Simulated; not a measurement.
# ScTa2N3: what a guessed cell relaxes into

Where does this trial cell of ScTa2N3 go when cell and atoms are let free?

Method: DFT PBE, scalar-relativistic, plane waves, PAW.

### 1 The starting structure

It takes space group P-6m2 (No. 187, hexagonal). Conventional cell: a = 4.738 Å, b = 4.738 Å, c = 4.723 Å, α = 90.00°, β = 90.00°, γ = 120.00°. Sc (site symmetry -6m2) has 2 Ta at 2.36 Å in its first shell of neighbours. Ta (site symmetry -6m2) is surrounded by 2 N at 2.36 Å. Ta (site symmetry -6m2) has 2 Sc at 2.36 Å in its first shell of neighbours. N (site symmetry 3m) is surrounded by 1 N at 1.74 Å. N (site symmetry -6m2) has 2 Ta at 2.36 Å in its first shell of neighbours.

Coordinates:

```cif
data_structure
_symmetry_space_group_name_H-M 'P 1'
_symmetry_Int_Tables_number 1
_cell_length_a 4.7379
_cell_length_b 4.7379
_cell_length_c 4.7227
_cell_angle_alpha 90.000
_cell_angle_beta 90.000
_cell_angle_gamma 120.000
_cell_volume 91.81
loop_
_atom_site_label
_atom_site_type_symbol
_atom_site_fract_x
_atom_site_fract_y
_atom_site_fract_z
_atom_site_occupancy
Sc1 Sc 0.33333 0.66667 0.00000 1
Ta1 Ta 0.00000 0.00000 0.50000 1
Ta2 Ta 0.33333 0.66667 0.50000 1
N1 N 0.66667 0.33333 0.18469 1
N2 N 0.66667 0.33333 0.81531 1
N3 N 0.00000 0.00000 0.00000 1
```

The cell is invented: random cell by space group and Wyckoff sites (P-6m2, No. 187). The dimensions are guesses.

### 2 The guess as it stands, on a coarse mesh

input.yaml reads:

```yaml
crystal:
  lattice:
    - [4.73791693, 0.0, 0.0]
    - [-2.36895846, 4.10315642, 0.0]
    - [0.0, 0.0, 4.72266379]
  atoms:
    - { symbol: Sc, position: [0.33333333, 0.66666667, 0.0] }
    - { symbol: Ta, position: [0.0, 0.0, 0.5] }
    - { symbol: Ta, position: [0.33333333, 0.66666667, 0.5] }
    - { symbol: "N", position: [0.66666667, 0.33333333, 0.18469194] }
    - { symbol: "N", position: [0.66666667, 0.33333333, 0.81530806] }
    - { symbol: "N", position: [0.0, 0.0, 0.0] }
basis:
  ecutwfc: 420
kpoints:
  mp_grid: { grid: [6, 6, 4] }
hamiltonian:
  xc: pbe
scf:
  occupations: { method: gaussian, width: 0.1 }
  lower_state_search: "off"
output:
  forces: true
  stress: true
  eigenvalues: true
```

Started as:

```sh
$ dft run input.yaml --threads 1 --pin off --max-ram 2560MiB --backend cpu --events-out ev --progress --plain --runs-dir out
```

Output, shortened:

```text
Warning: RAYON_NUM_THREADS=1 ignored (pool sized by the plan → 1); use --threads N
[...]
Pseudopotentials: kind: paw
Pseudopotential: Sc, paw, valence charge 11, recommended cutoff 420 eV (normal), Sc.paw
Pseudopotential: Ta, paw, valence charge 13, recommended cutoff 420 eV (normal), Ta.paw
Pseudopotential: N, paw, valence charge 5, recommended cutoff 420 eV (normal), N.paw
Functional definition: PBE
[...]
Crystal: 6 atoms, lattice volume = 91.811 Å³
Basis set: ecut = 420 eV, 1797 PW (Γ), exchange–correlation on 64×64×64 points (8 copies of the dense FFT grid, shifted against one another)
Bands: 32, of which v1, the nominal top of the filled ones, is band 26 counted from 1 (25 counted from 0)
Symmetry: 12 space group operations
[...]
SCF converged after 8 iterations
Free energy (F): -23142.879699 eV
[...]
E sigma→0 (E₀):  -23142.865764 eV
Entropy (-TS):   -0.027870 eV (-4.645 meV/atom)
Fermi energy:    10.932328 eV
[...]
--- Forces (eV/Å), atoms counted from 1 ---
  atom   1  Sc     0.00000000     0.00000000     0.00000000
  atom   2  Ta     0.00000000     0.00000000     0.00000000
  atom   3  Ta     0.00000000    -0.00000000    -0.00000000
  atom   4  N      0.00000000    -0.00000000    -4.26715319
  atom   5  N     -0.00000000    -0.00000000     4.26715319
  atom   6  N      0.00000000     0.00000000     0.00000000
[...]
--- Stress (GPa, compression-positive) ---
      -13.670007       0.000000       0.000000
        0.000000     -13.670007       0.000000
        0.000000       0.000000     -18.755931
  P = ⅓ Tr σ = -15.3653 GPa (-153.653 kbar)
--- Band table (eV; the first three rows and the last of 21) ---
[...]
```

Run time: 12 s. Hardware: 1 thread of Intel Xeon at 2.50GHz (Skylake/Cascade Lake), shared host; peak memory 0.37 GiB.

Read-out: pressure -15.4 GPa, largest force 4.27 eV/Å, gap on this mesh none (metal). A guess like this is first relaxed loosely on the coarse mesh.

### 3 Spin check on a coarse mesh

input.yaml: that of step 2 with these lines changed.

```diff
@@ -7,4 +7,4 @@
     - { symbol: Sc, position: [0.33333333, 0.66666667, 0.0] }
-    - { symbol: Ta, position: [0.0, 0.0, 0.5] }
-    - { symbol: Ta, position: [0.33333333, 0.66666667, 0.5] }
+    - { symbol: Ta, position: [0.0, 0.0, 0.5], spin: 1.0 }
+    - { symbol: Ta, position: [0.33333333, 0.66666667, 0.5], spin: 1.0 }
     - { symbol: "N", position: [0.66666667, 0.33333333, 0.18469194] }
@@ -25 +25,4 @@
   eigenvalues: true
+  populations: true
+magnetization:
+  spin_polarized: true
```

Started as:

```sh
$ dft run input.yaml --threads 1 --pin off --max-ram 2560MiB --backend cpu --events-out ev --progress --plain --runs-dir out
```

Output, shortened:

```text
[...]
SCF converged after 22 iterations
Magnetization: -0.0000 μB (26.0000 up, 26.0000 down)
Absolute magnetization: 0.0000 μB (∫|ρ↑−ρ↓|, with the PAW one-centre terms)
Spin contamination: 0.0000 ħ² per cell (⟨S²⟩ above its minimum at these occupations)
[...]
        0.000000       0.000000     -18.756448
  P = ⅓ Tr σ = -15.3654 GPa (-153.654 kbar)
--- Band table (eV; the first three rows and the last of 42) ---
[...]
--- Löwdin populations: 6 sites ---
  site symbol       q [e]    m [muB]
     0     Sc     10.3873     0.0000
     1     Ta     12.3037    -0.0000
     2     Ta     12.6582     0.0000
     3      N      5.3833    -0.0000
     4      N      5.3833    -0.0000
     5      N      5.6672     0.0000
  spilling = 0.004171 (of n_electrons = 52.000000)
```

It took 58 s on 1 thread of Intel Xeon at 2.50GHz (Skylake/Cascade Lake), shared host; peak memory 0.42 GiB.

Per atom:

```csv
atom,Löwdin electrons
Sc1,10.39
Ta2,12.30
Ta3,12.66
N4,5.38
N5,5.38
N6,5.67
```

The Löwdin counts miss 0.22 of the 52 electrons, which the atomic orbitals do not span, so they are no charges.

The same cell is solved with trial moments on Ta. The largest site moment that stays is 0.00 μB and the cell's total 0.00 μB. The workflow keeps spin only above 0.25 μB on a site, so the next run goes without spin.

[end of part 1 of 4]
